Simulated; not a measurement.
# RuPb3: one candidate structure

Where does RuPb3 go from the start given, AlF3 type (R-3c, No. 167)?

Program: an electronic-structure code. Level of theory: DFT PBE, scalar-relativistic, plane waves, PAW. These are calculated values, not measurements.

## (1) The system as given

Symmetry: R-3c, No. 167, trigonal system. Conventional cell: a = 6.815 Å, b = 6.815 Å, c = 17.205 Å, α = 90.00°, β = 90.00°, γ = 120.00°. Ru (site symmetry -3) is surrounded by 6 Pb at 2.48 Å. Pb (site symmetry 2) is surrounded by 2 Ru at 2.48 Å.

As a file:

```xyz
8
Lattice="3.4077 1.9675 5.7348 -3.4077 1.9675 5.7348 0.0000 -3.9349 5.7348" Properties=species:S:1:pos:R:3 pbc="T T T"
Ru    0.0000    0.0000    8.6023
Ru    0.0000    0.0000    0.0000
Pb   -0.4941   -1.9675    7.1686
Pb    1.9509    0.5558    7.1686
Pb   -1.4568    1.4117    7.1686
Pb    0.4941    1.9675   10.0360
Pb   -1.9509   -0.5558   10.0360
Pb    1.4568   -1.4117   10.0360
```

(A quick probe on a coarse mesh, which set the mesh and smearing, is not shown.)

## (3) A loose first relaxation

File input.yaml:

```yaml
crystal:
  lattice:
    - [3.4077495703, 1.9674651317, 5.7348466509]
    - [-3.4077495703, 1.9674651317, 5.7348466509]
    - [0.0, -3.9349302635, 5.7348466509]
  atoms:
    - { symbol: Ru, position: [0.5, 0.5, 0.5] }
    - { symbol: Ru, position: [0.0, 0.0, 0.0] }
    - { symbol: Pb, position: [0.1775, 0.3225, 0.75] }
    - { symbol: Pb, position: [0.75, 0.1775, 0.3225] }
    - { symbol: Pb, position: [0.3225, 0.75, 0.1775] }
    - { symbol: Pb, position: [0.8225, 0.6775, 0.25] }
    - { symbol: Pb, position: [0.25, 0.8225, 0.6775] }
    - { symbol: Pb, position: [0.6775, 0.25, 0.8225] }
basis:
  ecutwfc: 420
kpoints:
  mp_grid: { grid: [3, 3, 3] }
hamiltonian:
  xc: pbe
scf:
  occupations: { method: gaussian, width: 0.1 }
  lower_state_search: "off"
output:
  forces: true
  stress: true
  eigenvalues: true
relax:
  adjacent_minimum: "off"
  f_tol: 0.04
  max_steps: 70
  cell: { stress_tol: 0.4 }
```

On the command line:

```console
> dft run input.yaml --threads 1 --pin off --max-ram 2560MiB --backend cpu --events-out ev --progress --plain --runs-dir out
```

The session goes on with these runs: relaxing cell and atoms.

**Question.** What will these runs give?

As calculated:

Formation energies count from the elements, computed with the same settings in runs not shown here.

```
                          quantity                                                                        value
               cell (conventional)  a = 6.199 Å, b = 6.199 Å, c = 20.450 Å, α = 90.00°, β = 90.00°, γ = 120.00°
                       space group                                                               R-3c (No. 167)
                            volume                                                                28.36 Å³/atom
                   gap on the mesh                                                                 none (metal)
formation energy from the elements                                                               +0.328 eV/atom
```

**Reading.** The space group stayed R-3c, and from the first guess the volume went from 28.84 to 28.36 Å³/atom. The formation energy of +0.33 eV/atom is positive, so the elements lie lower than this structure; another structure of the compound can lie lower. Spin-orbit coupling is left out for Pb.

Wall-clock times with 8 atoms in the input: PBE single point, 9.7 s; PBE cell relaxation (2 runs), 2 to 3.4 min each. They ran on one thread of Arm Neoverse V1. Each time covers all that its run computed. The hosts were shared, so the times are rough. The program was a development build.
